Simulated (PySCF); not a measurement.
# C3H11FSi2: runs on many settings

Which settings matter for C3H11FSi2 (`C[SiH2][C@H](F)C[SiH3]`)?

Computed with PySCF 2.14.0, with density-fitted response routines of our own, on a single molecule, in the gas phase or a continuum. Atoms count from 0, in the outputs and in this text.

## Step 1: Starting geometry

17 atoms, charge 0, multiplicity 1; geometry from: GFN2-xTB.

Bonds of the start (Å): C0–Si1 1.89, Si1–C2 1.93, C2–F3 1.40, C2–C4 1.52, C4–Si5 1.91, C0–H6 1.09, C0–H7 1.09, C0–H8 1.09, Si1–H9 1.46, Si1–H10 1.47, C2–H11 1.10, C4–H12 1.09, C4–H13 1.09, Si5–H14 1.47, Si5–H15 1.47, Si5–H16 1.46.

## Step 2: Shielding tensors: PBE/pcseg-1

Job settings and geometry (Å):

```
{"job": {"kind": "nmr", "xc": "PBE", "basis": "pcseg-1", "pop": false, "scf": {"conv": 1e-08, "aux": "def2-universal-jkfit"}}, "charge": 0, "multiplicity": 1}
C      2.422795     0.100961     0.923737
Si     1.651820    -0.765401    -0.574332
C     -0.109249    -0.033992    -0.843768
F      0.036082     1.331929    -1.103007
C     -1.053929    -0.211192     0.335033
Si    -2.754540     0.603472     0.048521
H      3.465138    -0.178838     1.042902
H      1.907389    -0.155708     1.845797
H      2.379511     1.181248     0.808868
H      2.435351    -0.514237    -1.786150
H      1.482685    -2.206126    -0.345576
H     -0.572547    -0.439298    -1.751397
H     -1.166079    -1.281697     0.511546
H     -0.589418     0.212616     1.226906
H     -3.586255     0.322383     1.221957
H     -3.355300     0.001246    -1.145436
H     -2.600452     2.044665    -0.126589
```

Level: GIAO PBE/pcseg-1 NMR shielding, non-relativistic, gas phase.

Command:

```sh
OMP_NUM_THREADS=1 python probes_run.py task.json out
```

The driver reads the jobs from task.json and runs them one after another.

Output:

```text
final grid: 128176 points
cycle   1  E = -799.0263676160  dE =  1.157e-01  |g| = 6.006e-01  |ddm| = 3.916e+00
cycle   2  E = -798.8853679011  dE =  1.410e-01  |g| = 9.843e-01  |ddm| = 1.643e+00
cycle   3  E = -799.1127588047  dE = -2.274e-01  |g| = 1.010e-01  |ddm| = 1.095e+00
cycle   4  E = -799.1144298989  dE = -1.671e-03  |g| = 5.317e-02  |ddm| = 1.323e-01
cycle   5  E = -799.1149903975  dE = -5.605e-04  |g| = 8.252e-03  |ddm| = 5.295e-02
cycle   6  E = -799.1150092869  dE = -1.889e-05  |g| = 2.574e-03  |ddm| = 1.492e-02
cycle   7  E = -799.1150110870  dE = -1.800e-06  |g| = 8.367e-04  |ddm| = 3.990e-03
cycle   8  E = -799.1150112750  dE = -1.880e-07  |g| = 1.716e-04  |ddm| = 1.140e-03
cycle   9  E = -799.1150112837  dE = -8.750e-09  |g| = 2.633e-05  |ddm| = 2.772e-04
converged SCF energy = -799.1150112837

GIAO shielding tensors (ppm)
atom      isotropic    diamagn.    paramagn.     s11        s22        s33       span
  0 C      204.499     250.157     -45.657    199.840    203.918    209.740      9.900
  1 Si     372.616     883.406    -510.790    329.967    387.995    399.886     69.918
  2 C       98.810     246.137    -147.327     54.532     79.821    162.079    107.547
  3 F      397.893     475.502     -77.609    362.092    380.876    450.710     88.618
  4 C      173.091     250.921     -77.830    152.437    173.953    192.884     40.448
  5 Si     405.441     881.618    -476.177    371.409    401.748    443.166     71.757
  6 H       31.549      27.980       3.569     26.725     28.035     39.888     13.163
  7 H       31.368      31.325       0.043     26.287     29.894     37.923     11.636
  8 H       31.264      30.962       0.303     26.224     29.664     37.905     11.681
  9 H       27.328      29.891      -2.563     23.688     25.498     32.799      9.111
 10 H       27.661      30.356      -2.695     24.495     25.809     32.680      8.186
 11 H       26.531      31.824      -5.293     24.809     25.922     28.863      4.054
 12 H       30.817      32.015      -1.198     25.350     30.409     36.692     11.343
 13 H       30.199      33.521      -3.322     24.997     30.989     34.610      9.613
 14 H       27.781      28.788      -1.008     24.318     25.662     33.363      9.046
 15 H       27.882      29.152      -1.269     24.689     25.886     33.070      8.381
 16 H       27.591      29.407      -1.815     23.776     26.726     32.271      8.494
```

Run time: 17 s. Hardware: 1 thread of Arm Neoverse V2, shared host.

Shifts follow as δ = σ(reference) − σ, with reference shieldings (ppm) from runs at the same level and on the same kind of geometry: 1H TMS 31.77, 13C TMS 192.7, 29Si TMS 327.0, 19F CFCl3 150.7. The references are single molecules in the gas phase, so shifts against H2O, NH3, PH3, H3PO4 or CFCl3 are not on the usual liquid scales and can be off by tens of ppm. Atoms listed in one row are averaged.

```
        atoms                               environment  σ (ppm)  δ (ppm)
           C2                 sp3 CH bonded to F and Si     98.8     93.9
           C4                      sp3 CH2 bonded to Si    173.1     19.6
           C0                methyl carbon bonded to Si    204.5    -11.8
          H11  hydrogen on an sp3 CH bonded to F and Si    26.53     5.24
           H9       hydrogen on a silicon bonded to 2 C    27.33     4.45
          H10       hydrogen on a silicon bonded to 2 C    27.66     4.11
H14, H15, H16         hydrogen on a silicon bonded to C    27.75     4.02
          H13       hydrogen on an sp3 CH2 bonded to Si    30.20     1.57
          H12       hydrogen on an sp3 CH2 bonded to Si    30.82     0.96
   H6, H7, H8  hydrogen on a methyl carbon bonded to Si    31.39     0.38
          Si1                silicon bonded to 2 C, 2 H    372.6    -45.6
          Si5                  silicon bonded to C, 3 H    405.4    -78.4
           F3                 fluorine on an sp3 carbon    397.9   -247.2
```

## Step 3: J couplings: PBE0/6-31G*

The job, as its differences from that of step 2:

```diff
@@ -1,2 +1,2 @@
-{"job": {"kind": "nmr", "xc": "PBE", "basis": "pcseg-1", "pop": false, "scf": {"conv": 1e-08, "aux": "def2-universal-jkfit"}}, "charge": 0, "multiplicity": 1}
+{"job": {"kind": "j", "xc": "PBE0", "basis": "6-31G*", "scf": {"damp": 0.3}, "grid": 1}, "charge": 0, "multiplicity": 1}
 C      2.422795     0.100961     0.923737
```

Level: PBE0/6-31G* indirect spin-spin coupling, non-relativistic, gas phase.

Output:

```text
damping 0.30 in the first 6 cycles
final grid: 60856 points
cycle   1  E = -799.1525075135  dE =  1.644e-01  |g| = 5.658e-01  |ddm| = 3.356e+00
cycle   2  E = -799.1947247676  dE = -4.222e-02  |g| = 3.586e-01  |ddm| = 7.304e-01
cycle   3  E = -799.2088643316  dE = -1.414e-02  |g| = 2.402e-01  |ddm| = 4.523e-01
cycle   4  E = -799.2143575385  dE = -5.493e-03  |g| = 1.689e-01  |ddm| = 2.986e-01
cycle   5  E = -799.2167797652  dE = -2.422e-03  |g| = 1.214e-01  |ddm| = 2.077e-01
cycle   6  E = -799.2136933393  dE =  3.086e-03  |g| = 1.820e-01  |ddm| = 2.141e-01
cycle   7  E = -799.2073456265  dE =  6.348e-03  |g| = 2.655e-01  |ddm| = 3.106e-01
cycle   8  E = -799.2192775084  dE = -1.193e-02  |g| = 6.181e-03  |ddm| = 1.810e-01
cycle   9  E = -799.2192874149  dE = -9.906e-06  |g| = 1.310e-03  |ddm| = 6.936e-03
cycle  10  E = -799.2192878606  dE = -4.457e-07  |g| = 9.842e-05  |ddm| = 1.194e-03
cycle  11  E = -799.2192878626  dE = -2.079e-09  |g| = 5.399e-05  |ddm| = 1.728e-04
cycle  12  E = -799.2192878634  dE = -7.476e-10  |g| = 5.646e-06  |ddm| = 4.802e-05
converged SCF energy = -799.2192878634

Indirect spin-spin couplings (Hz)
  i      j    bonds     total        FC       PSO       DSO        SD
  0 C    1 Si   1    -55.931   -56.186     1.556    -0.077    -1.224
  0 C    2 C    2      0.535     0.502     0.020     0.014         -
  0 C    3 F    3      0.285     0.432    -0.183     0.039    -0.003
  0 C    4 C    3      0.552     0.547    -0.016     0.020         -
  0 C    5 Si   4      0.158     0.155    -0.014     0.021    -0.005
  0 C    6 H    1    133.784   131.658     1.451     0.676         -
  0 C    7 H    1    134.270   132.120     1.437     0.713         -
  0 C    8 H    1    136.810   134.738     1.354     0.718         -
  0 C    9 H    2      4.236     4.475    -0.006    -0.233         -
  0 C   10 H    2      3.192     3.436    -0.001    -0.243         -
  0 C   11 H    3      2.549     2.770     0.161    -0.382         -
  0 C   13 H    4      0.261     0.047    -0.113     0.327         -
  1 Si   2 C    1    -67.848   -66.782     0.784    -0.131    -1.719
  1 Si   3 F    2    -29.823   -34.643     5.391    -0.021    -0.550
  1 Si   4 C    2     -0.296    -0.481     0.115    -0.016     0.085
  1 Si   5 Si   3      7.572     7.399     0.072    -0.026     0.126
  1 Si   6 H    2      6.267     6.103     0.223     0.117    -0.176
  1 Si   7 H    2      6.540     6.321     0.266     0.105    -0.151
  1 Si   8 H    2      6.933     6.738     0.252     0.093    -0.151
  1 Si   9 H    1   -178.119  -178.426     1.077    -0.300    -0.470
  1 Si  10 H    1   -167.881  -168.215     1.060    -0.300    -0.425
  1 Si  11 H    2     -0.148    -0.188     0.128     0.036    -0.123
  1 Si  12 H    3     -0.700    -0.745     0.063    -0.067     0.050
  1 Si  13 H    3     -3.895    -3.962     0.092    -0.075     0.050
  1 Si  14 H    4     -1.219    -1.286    -0.070     0.147    -0.010
  1 Si  15 H    4      0.454     0.458    -0.070     0.106    -0.041
  1 Si  16 H    4      0.194     0.178    -0.086     0.136    -0.034
  2 C    3 F    1   -180.572  -236.857    35.320     1.034    19.931
  2 C    4 C    1     44.790    45.238    -0.740     0.291         -
  2 C    5 Si   2      3.063     2.854     0.123    -0.020     0.107
  2 C    6 H    3      4.891     5.100     0.106    -0.315         -
  2 C    7 H    3      0.100     0.127    -0.073     0.046         -
  2 C    8 H    3      0.630     0.608    -0.061     0.084         -
  2 C    9 H    2      1.261     1.427    -0.130    -0.036         -
  2 C   10 H    2      7.328     7.400    -0.088     0.016         -
  2 C   11 H    1    152.999   151.961    -0.304     1.342         -
  2 C   12 H    2      0.789     0.529     0.094     0.166         -
  2 C   13 H    2     -5.843    -5.861    -0.130     0.148         -
  2 C   14 H    3      4.322     4.561     0.073    -0.312         -
  2 C   15 H    3      1.218     1.211    -0.094     0.101         -
  2 C   16 H    3      0.500     0.506     0.016    -0.021         -
  3 F    4 C    2     26.834    26.600    -0.478     0.099     0.612
  3 F    5 Si   3    -12.077   -12.897     1.021    -0.045    -0.155
  3 F    6 H    4     -0.700    -0.097     0.413    -0.904    -0.111
  3 F    7 H    4      0.186     0.325     0.373    -0.345    -0.167
  3 F    8 H    4      0.244     0.076    -0.820     0.987     0.001
  3 F    9 H    3     -0.209    -0.407     0.490     0.064    -0.356
  3 F   10 H    3     21.381    22.985     0.004    -1.622     0.015
  3 F   11 H    2     45.952    39.299     9.932    -0.280    -3.000
  3 F   12 H    3     44.094    46.016    -0.053    -1.737    -0.132
  3 F   13 H    3      2.427     1.037     1.437     0.196    -0.243
  3 F   14 H    4      3.491     4.523     0.243    -1.193    -0.081
  3 F   15 H    4     -0.504    -0.457     0.346    -0.237    -0.156
  3 F   16 H    4      3.763     3.492    -0.847     1.001     0.117
  4 C    5 Si   1    -57.858   -57.491     1.085    -0.092    -1.359
  4 C    7 H    4      0.200     0.090    -0.116     0.226         -
  4 C    9 H    3      3.346     3.579     0.119    -0.352         -
  4 C   10 H    3     -0.008    -0.074     0.001     0.066         -
  4 C   11 H    2     -1.582    -1.623    -0.001     0.042         -
  4 C   12 H    1    137.206   134.989     1.180     1.036         -
  4 C   13 H    1    140.331   138.189     1.059     1.083         -
  4 C   14 H    2      2.899     3.068    -0.053    -0.116         -
  4 C   15 H    2      1.937     2.109    -0.051    -0.121         -
  4 C   16 H    2      0.519     0.703    -0.038    -0.146         -
  5 Si   9 H    4     -2.027    -2.106    -0.079     0.167    -0.008
  5 Si  10 H    4      0.448     0.438    -0.060     0.107    -0.038
  5 Si  11 H    3     -4.737    -4.749     0.034    -0.061     0.039
  5 Si  12 H    2      6.882     6.669     0.256     0.097    -0.140
  5 Si  13 H    2      5.047     4.903     0.215     0.072    -0.143
  5 Si  14 H    1   -170.008  -170.275     0.908    -0.200    -0.441
  5 Si  15 H    1   -174.092  -174.375     0.941    -0.219    -0.440
  5 Si  16 H    1   -187.260  -187.507     0.975    -0.227    -0.501
  6 H    7 H    2    -17.919   -17.110     1.580    -2.389         -
  6 H    8 H    2    -17.965   -17.150     1.573    -2.389         -
  6 H    9 H    3      0.865     1.208     0.009    -0.352         -
  6 H   10 H    3     -0.395     0.165     0.147    -0.708         -
  6 H   12 H    5     -0.351     0.060     0.429    -0.840         -
  6 H   13 H    5     -0.252    -0.037     0.381    -0.596         -
  6 H   14 H    6     -0.251     0.081     0.319    -0.652         -
  6 H   15 H    6     -0.299     0.121     0.383    -0.804         -
  6 H   16 H    6     -0.286     0.002     0.365    -0.654         -
  7 H    8 H    2    -17.399   -16.629     1.485    -2.255         -
  7 H    9 H    3      7.864     9.399     0.757    -2.292         -
  7 H   10 H    3      1.137     1.430    -0.042    -0.251         -
  7 H   11 H    4     -0.991    -0.327     0.671    -1.336         -
  7 H   12 H    5      0.242    -0.017    -0.277     0.536         -
  7 H   13 H    5      1.164     0.008    -1.270     2.426         -
  7 H   15 H    6     -0.325     0.038     0.260    -0.623         -
  8 H    9 H    3     -0.272     0.179     0.058    -0.510         -
  8 H   10 H    3      7.833     9.375     0.742    -2.285         -
  8 H   11 H    4     -0.914    -0.291     0.712    -1.336         -
  8 H   12 H    5     -0.291     0.048     0.423    -0.763         -
  8 H   13 H    5      0.549     0.044    -0.587     1.091         -
  8 H   14 H    6     -0.224     0.025     0.168    -0.416         -
  8 H   15 H    6     -0.382    -0.009     0.297    -0.670         -
  9 H   10 H    2      3.067     4.900     0.135    -1.968         -
  9 H   11 H    3      0.490     0.587    -0.110     0.013         -
  9 H   12 H    4     -0.347     0.600     0.384    -1.331         -
  9 H   13 H    4     -1.032    -0.032     0.441    -1.441         -
  9 H   14 H    5     -0.209     0.387     0.344    -0.940         -
  9 H   15 H    5     -0.392    -0.102     0.247    -0.537         -
  9 H   16 H    5     -0.436    -0.089     0.340    -0.687         -
 10 H   11 H    3     -0.616    -0.457    -0.055    -0.104         -
 10 H   12 H    4      1.161     0.457    -0.635     1.339         -
 10 H   13 H    4     -0.228    -0.042     0.024    -0.210         -
 10 H   14 H    5     -0.386    -0.110     0.211    -0.487         -
 10 H   16 H    5     -0.473     0.028     0.364    -0.866         -
 11 H   12 H    3      1.136     1.011     0.023     0.102         -
 11 H   13 H    3     12.938    13.867     1.524    -2.453         -
 11 H   14 H    4     -0.918     0.044     0.362    -1.324         -
 11 H   15 H    4      0.659    -0.090    -0.712     1.460         -
 11 H   16 H    4     -0.519    -0.195     0.140    -0.464         -
 12 H   13 H    2    -17.825   -17.543     1.204    -1.485         -
 12 H   14 H    3      1.089     1.278    -0.032    -0.157         -
 12 H   15 H    3      0.571     0.815     0.008    -0.252         -
 12 H   16 H    3      7.020     8.493     0.769    -2.243         -
 13 H   14 H    3      0.266     0.464    -0.055    -0.143         -
 13 H   15 H    3      6.575     8.011     0.759    -2.194         -
 13 H   16 H    3      0.764     1.007    -0.057    -0.186         -
 14 H   15 H    2     -0.959     0.898     0.202    -2.059         -
 14 H   16 H    2      0.390     2.267     0.190    -2.067         -
 15 H   16 H    2      0.610     2.482     0.156    -2.028         -
```

Run time: 21 s. Hardware: 1 thread of Arm Neoverse V2, shared host; peak memory 0.8 GiB.

This basis has no tight s functions, so the Fermi-contact terms are rough.

Beyond four bonds or across contacts, the largest of 1 Hz or more: H7–H13 1.2 Hz.

A choice of the couplings up to four bonds, sorted by the number of bonds, with means over like pairs; isotopes 13C, 19F, 1H, 29Si:

```
   pair  bonds  J (Hz)  Fermi contact (Hz)  dihedral (°)
  C2–F3      1  -180.6              -236.9             –
 Si1–H9      1  -178.1              -178.4             –
Si5–H14      1  -177.1              -177.4             –
Si1–H10      1  -167.9              -168.2             –
 C2–H11      1   153.0               152.0             –
 C4–H13      1   140.3               138.2             –
 C4–H12      1   137.2               135.0             –
  C0–H6      1   135.0               132.8             –
 Si1–C2      1   -67.8               -66.8             –
 F3–H11      2    46.0                39.3             –
 Si1–F3      2   -29.8               -34.6             –
  F3–C4      2    26.8                26.6             –
H12–H13      2   -17.8               -17.5             –
  H6–H7      2   -17.8               -17.0             –
 C2–H10      2     7.3                 7.4             –
Si5–H12      2     6.9                 6.7             –
 Si1–H6      2     6.6                 6.4             –
 C2–H13      2    -5.8                -5.9             –
 F3–H12      3    44.1                46.0           179
 F3–H10      3    21.4                23.0          -178
H11–H13      3    12.9                13.9          -179
 F3–Si5      3   -12.1               -12.9            57
Si1–Si5      3     7.6                 7.4           177
Si5–H11      3    -4.7                -4.7           -57
Si1–H13      3    -3.9                -4.0            55
  C4–H9      3     3.3                 3.6          -180
H12–H14      3     2.9                 3.5             –
 F3–H14      4     2.2                 2.5             –
 Si5–H9      4    -2.0                -2.1             –
H10–H12      4     1.2                 0.5             –
 H9–H13      4    -1.0                 0.0             –
```

Means hide unlike values in this fixed geometry: H12–H14 from 0.6 to 7.0 Hz; F3–H14 from -0.5 to 3.8 Hz. They hold only if the pairs exchange fast.

The spin-dipole term was solved for some atoms only; pairs without it lack that part.

Shifts (PBE/pcseg-1, unscaled) and these couplings together give the proton spectrum at 400 MHz below.

1H NMR δ 5.24 (ddd, J = 46.0, 12.9, 1.1 Hz, 1H), 4.45 (quint of d, J = 2.9, 1.0 Hz, 1H), 4.11 (d of quint of d, J = 21.4, 2.9, 1.2 Hz, 1H), 4.02 (td, J = 2.7, 2.2 Hz, 3H), 1.57 (m, 1H), 0.96 (m, 1H), 0.38 (t, J = 2.8 Hz, 3H).

## Step 4: NMR shieldings: PBE/pcSseg-0

The job, as its differences from that of step 3:

```diff
@@ -1,2 +1,2 @@
-{"job": {"kind": "j", "xc": "PBE0", "basis": "6-31G*", "scf": {"damp": 0.3}, "grid": 1}, "charge": 0, "multiplicity": 1}
+{"job": {"kind": "nmr", "xc": "PBE", "basis": "pcSseg-0", "pop": false, "scf": {"guess": "huckel", "level_shift": 0.3}}, "charge": 0, "multiplicity": 1}
 C      2.422795     0.100961     0.923737
```

With the program's defaults for keys left out, this is: GIAO PBE/pcSseg-0 NMR shielding, non-relativistic, gas phase.

Output:

```text
final grid: 128176 points
cycle   1  E = -796.7091364285  dE = -1.085e+00  |g| = 2.576e+00  |ddm| = 5.073e+00
cycle   2  E = -796.8967141819  dE = -1.876e-01  |g| = 2.414e+00  |ddm| = 4.002e+00
cycle   3  E = -797.9119164422  dE = -1.015e+00  |g| = 6.128e-01  |ddm| = 1.363e+00
cycle   4  E = -798.0135062307  dE = -1.016e-01  |g| = 1.625e-01  |ddm| = 7.176e-01
cycle   5  E = -798.0188083656  dE = -5.302e-03  |g| = 1.913e-02  |ddm| = 2.831e-01
cycle   6  E = -798.0189737563  dE = -1.654e-04  |g| = 9.263e-03  |ddm| = 6.332e-02
cycle   7  E = -798.0190030656  dE = -2.931e-05  |g| = 2.840e-03  |ddm| = 2.195e-02
cycle   8  E = -798.0190071819  dE = -4.116e-06  |g| = 9.214e-04  |ddm| = 9.011e-03
cycle   9  E = -798.0190078321  dE = -6.503e-07  |g| = 3.741e-04  |ddm| = 3.784e-03
cycle  10  E = -798.0190079660  dE = -1.338e-07  |g| = 1.933e-04  |ddm| = 1.739e-03
cycle  11  E = -798.0190079986  dE = -3.265e-08  |g| = 9.187e-05  |ddm| = 8.542e-04
cycle  12  E = -798.0190080065  dE = -7.863e-09  |g| = 4.363e-05  |ddm| = 4.170e-04
cycle  13  E = -798.0190080083  dE = -1.838e-09  |g| = 2.301e-05  |ddm| = 2.055e-04
cycle  14  E = -798.0190080088  dE = -4.620e-10  |g| = 1.162e-05  |ddm| = 1.032e-04
level shift removed, Fock matrix diagonalised once more
converged SCF energy = -798.0190080088

GIAO shielding tensors (ppm)
atom      isotropic    diamagn.    paramagn.     s11        s22        s33       span
  0 C      204.009     255.666     -51.657    197.808    203.813    210.406     12.598
  1 Si     393.112     879.972    -486.860    341.263    395.425    442.647    101.384
  2 C       99.660     249.993    -150.333     54.903     79.773    164.303    109.400
  3 F      417.153     472.060     -54.907    369.527    406.286    475.645    106.118
  4 C      174.447     251.189     -76.742    152.755    172.658    197.930     45.174
  5 Si     441.651     880.186    -438.534    394.870    424.934    505.150    110.281
  6 H       33.248      30.330       2.917     28.346     29.516     41.881     13.535
  7 H       32.784      31.198       1.586     27.598     31.563     39.192     11.594
  8 H       32.722      30.924       1.798     27.450     31.207     39.510     12.060
  9 H       28.667      29.416      -0.749     24.518     26.685     34.798     10.280
 10 H       28.829      29.296      -0.468     24.895     27.410     34.181      9.286
 11 H       28.323      32.515      -4.191     26.503     27.877     30.590      4.087
 12 H       32.469      32.355       0.114     26.440     32.317     38.650     12.209
 13 H       31.686      32.182      -0.496     25.838     32.802     36.418     10.580
 14 H       29.304      29.080       0.224     25.373     27.284     35.253      9.879
 15 H       29.365      29.389      -0.024     25.756     27.613     34.726      8.970
 16 H       29.043      29.009       0.034     24.939     28.267     33.924      8.985
```

Run time: 11 s. Hardware: 1 thread of Arm Neoverse V2, shared host.

This run: δ C2 91.4, C4 16.6, C0 -12.9, Si1 -70.0, H11 4.80, H9 4.46 ppm.

[end of part 1 of 2]
